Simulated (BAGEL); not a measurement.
**CH3AlClFO (SMILES C[O][Al]([F])[Cl]): HF/6-31G(d) (density fitting with qzvpp-jkfit, spherical functions)**

What is the energy change on altering one bond length of CH3AlClFO at HF/6-31G* (density fitting with qzvpp-jkfit, spherical functions)? 

The calculation is run with BAGEL 1.2.2.

1 further run of the same task is left out (set aside as unsound or not needed).

### Step 1. The system as given

CH3AlClFO: 8 atoms, total charge 0, spin state singlet. SMILES: `C[O][Al]([F])[Cl]`. The coordinates come from a PBE0-D4/def2-TZVP relaxation. This is one conformer, not always the lowest.

Bond lengths: C1–O2 1.402 Å, O2–Al3 1.663 Å, Al3–F4 1.635 Å, Al3–Cl5 2.077 Å, C1–H6 1.094 Å, C1–H7 1.094 Å, C1–H8 1.096 Å. Angles: C1–O2–Al3 136.1°, O2–Al3–F4 119.1°, O2–Al3–Cl5 121.9°, F4–Al3–Cl5 119.0°, O2–C1–H6 109.7°, O2–C1–H7 109.7°, O2–C1–H8 112.4°, H6–C1–H7 108.2°, H6–C1–H8 108.4°, H7–C1–H8 108.4°.

### Step 2. The energy at HF/6-31G(d) (density fitting with qzvpp-jkfit, spherical functions)

hf.json reads:

```json
{ "bagel" : [

{
  "title" : "molecule",
  "basis" : "6-31gs.json",
  "df_basis" : "qzvpp-jkfit",
  "angstrom" : true,
  "geometry" : [
    { "atom" : "C", "xyz" : [      -0.623500,      -0.334400,       1.085600 ] },
    { "atom" : "O", "xyz" : [       0.309000,      -0.603600,       0.074200 ] },
    { "atom" : "Al", "xyz" : [       0.868700,       0.181400,      -1.280700 ] },
    { "atom" : "F", "xyz" : [       2.009500,      -0.538900,      -2.203500 ] },
    { "atom" : "Cl", "xyz" : [       0.159600,       2.052200,      -1.836800 ] },
    { "atom" : "H", "xyz" : [      -0.125400,      -0.347400,       2.059100 ] },
    { "atom" : "H", "xyz" : [      -1.398200,      -1.106400,       1.087900 ] },
    { "atom" : "H", "xyz" : [      -1.107500,       0.640200,       0.958300 ] }
  ]
},

{
  "title" : "hf"
},

{
  "title" : "print",
  "file" : "orbitals.molden",
  "orbitals" : true
}

]}
```

The basis set 6-31G* is read from a file made from the Basis Set Exchange's data (not shown).

The run is started by

```sh
BAGEL_NUM_THREADS=1 BAGEL hf.json > hf.out
```

Log:

```text
* using 1 threads per process

  ===============================================================
  ===============================================================

  *** Geometry ***

  { "atom" : "C", "xyz" : [     -1.178244,     -0.631924,      2.051487 ] },
  { "atom" : "O", "xyz" : [      0.583925,     -1.140639,      0.140218 ] },
  { "atom" : "Al", "xyz" : [      1.641605,      0.342796,     -2.420172 ] },
  { "atom" : "F", "xyz" : [      3.797405,     -1.018373,     -4.164012 ] },
  { "atom" : "Cl", "xyz" : [      0.301600,      3.878096,     -3.471049 ] },
  { "atom" : "H", "xyz" : [     -0.236972,     -0.656491,      3.891135 ] },
  { "atom" : "H", "xyz" : [     -2.642215,     -2.090793,      2.055833 ] },
  { "atom" : "H", "xyz" : [     -2.092872,      1.209803,      1.810925 ] },

  Number of auxiliary basis functions:      539

  Since a DF basis is specified, we compute 2- and 3-index integrals:
    o Being stored without compression. Storage requirement is 0.030 GB

  Number of basis functions:       84
  Number of electrons      :       56

    * METHOD: MOLECULE                             0.31

  *** RHF ***

  === Nuclear Repulsion ===
   272.9131686643

      * DIIS with orbital gradients will be used.

  === RHF iteration (6-31gs.json) ===
      0       -915.22476623          0.02187052           0.11
      1       -915.38745886          0.01497392           0.11
      2       -915.49251091          0.00117336           0.11
      3       -915.49354023          0.00036103           0.09
      4       -915.49362606          0.00009081           0.08
      5       -915.49363277          0.00002432           0.09
      6       -915.49363348          0.00000896           0.11
      7       -915.49363360          0.00000191           0.11
      8       -915.49363361          0.00000062           0.11
      9       -915.49363361          0.00000024           0.11
     10       -915.49363361          0.00000008           0.11
     11       -915.49363361          0.00000003           0.11
     12       -915.49363361          0.00000001           0.11
     13       -915.49363361          0.00000000           0.11
    * SCF iteration converged.

    * Permanent dipole moment:
           (    0.525155,     0.017811,    -0.705153) a.u.

    * METHOD: HF                                   1.71

    * METHOD: PRINT                                0.01

  ===============================================================
```

Run time: 2.2 s. Hardware: 1 thread of Arm Neoverse V2, shared host; peak memory 0.13 GiB.

### Step 3. The distorted shape, same level

input.json reads:

```json
{ "bagel": [

{
  "title": "molecule",
  "basis": "6-31gs.json",
  "df_basis": "qzvpp-jkfit",
  "angstrom": true,
  "geometry": [
    { "atom": "C", "xyz": [      -0.903251,      -0.253640,       1.389021 ] },
    { "atom": "O", "xyz": [       0.309000,      -0.603600,       0.074200 ] },
    { "atom": "Al", "xyz": [       0.868700,       0.181400,      -1.280700 ] },
    { "atom": "F", "xyz": [       2.009500,      -0.538900,      -2.203500 ] },
    { "atom": "Cl", "xyz": [       0.159600,       2.052200,      -1.836800 ] },
    { "atom": "H", "xyz": [      -0.405151,      -0.266640,       2.362521 ] },
    { "atom": "H", "xyz": [      -1.677951,      -1.025640,       1.391321 ] },
    { "atom": "H", "xyz": [      -1.387251,       0.720960,       1.261721 ] }
  ]
},

{ "title": "hf" },

{ "title": "print", "file": "orbitals.molden", "orbitals": true }

]}
```

The basis set 6-31G* is read from a file made from the Basis Set Exchange's data (not shown).

The run is started by

```sh
BAGEL_NUM_THREADS=1 BAGEL input.json > input.out
```

Log:

```text
* using 1 threads per process

  ===============================================================
  ===============================================================

  *** Geometry ***

  { "atom" : "C", "xyz" : [     -1.706897,     -0.479310,      2.624869 ] },
  { "atom" : "O", "xyz" : [      0.583925,     -1.140639,      0.140218 ] },
  { "atom" : "Al", "xyz" : [      1.641605,      0.342796,     -2.420172 ] },
  { "atom" : "F", "xyz" : [      3.797405,     -1.018373,     -4.164012 ] },
  { "atom" : "Cl", "xyz" : [      0.301600,      3.878096,     -3.471049 ] },
  { "atom" : "H", "xyz" : [     -0.765624,     -0.503877,      4.464518 ] },
  { "atom" : "H", "xyz" : [     -3.170868,     -1.938179,      2.629216 ] },
  { "atom" : "H", "xyz" : [     -2.621524,      1.362417,      2.384307 ] },

  Number of auxiliary basis functions:      539

  Since a DF basis is specified, we compute 2- and 3-index integrals:
    o Being stored without compression. Storage requirement is 0.030 GB

  Number of basis functions:       84
  Number of electrons      :       56

    * METHOD: MOLECULE                             0.30

  *** RHF ***

  === Nuclear Repulsion ===
   263.2513846877

      * DIIS with orbital gradients will be used.

  === RHF iteration (6-31gs.json) ===
      0       -915.10594652          0.02396299           0.08
      1       -915.24739383          0.01921309           0.09
      2       -915.42309372          0.00184458           0.11
      3       -915.42493426          0.00092659           0.11
      4       -915.42543212          0.00013856           0.11
      5       -915.42545508          0.00005106           0.11
      6       -915.42545902          0.00002391           0.11
      7       -915.42546004          0.00000569           0.11
      8       -915.42546011          0.00000232           0.11
      9       -915.42546011          0.00000100           0.10
     10       -915.42546012          0.00000041           0.08
     11       -915.42546012          0.00000021           0.08
     12       -915.42546012          0.00000007           0.11
     13       -915.42546012          0.00000002           0.11
     14       -915.42546012          0.00000001           0.11
    * SCF iteration converged.

    * Permanent dipole moment:
           (    1.026928,    -0.029918,    -1.326265) a.u.

    * METHOD: HF                                   1.75

    * METHOD: PRINT                                0.01

  ===============================================================
```

Run time: 2.2 s. Hardware: 1 thread of Arm Neoverse V2, shared host; peak memory 0.13 GiB.

### Step 4. Outcome

Level: HF/6-31G* (density fitting with qzvpp-jkfit, spherical functions).

| quantity | value |
| --- | --- |
| first shape: total energy | -915.49363 Eh |
| first shape: dipole moment | 2.24 D |
| first shape: HOMO energy | -12.56 eV |
| first shape: LUMO energy | 2.22 eV |
| first shape: HOMO–LUMO gap | 14.79 eV |
| distorted shape: total energy | -915.42546 Eh |
| distorted shape: dipole moment | 4.26 D |
| distorted shape: HOMO energy | -12.43 eV |
| distorted shape: LUMO energy | 2.32 eV |
| distorted shape: HOMO–LUMO gap | 14.75 eV |
| energy change with the C1–O2 bond stretched from 1.402 to 1.822 Å | 1.855 eV |

With the C1–O2 bond stretched from 1.402 to 1.822 Å the energy rises by 1.86 eV (179 kJ/mol). The first shape isn't relaxed at this level, so the change isn't measured from a minimum.
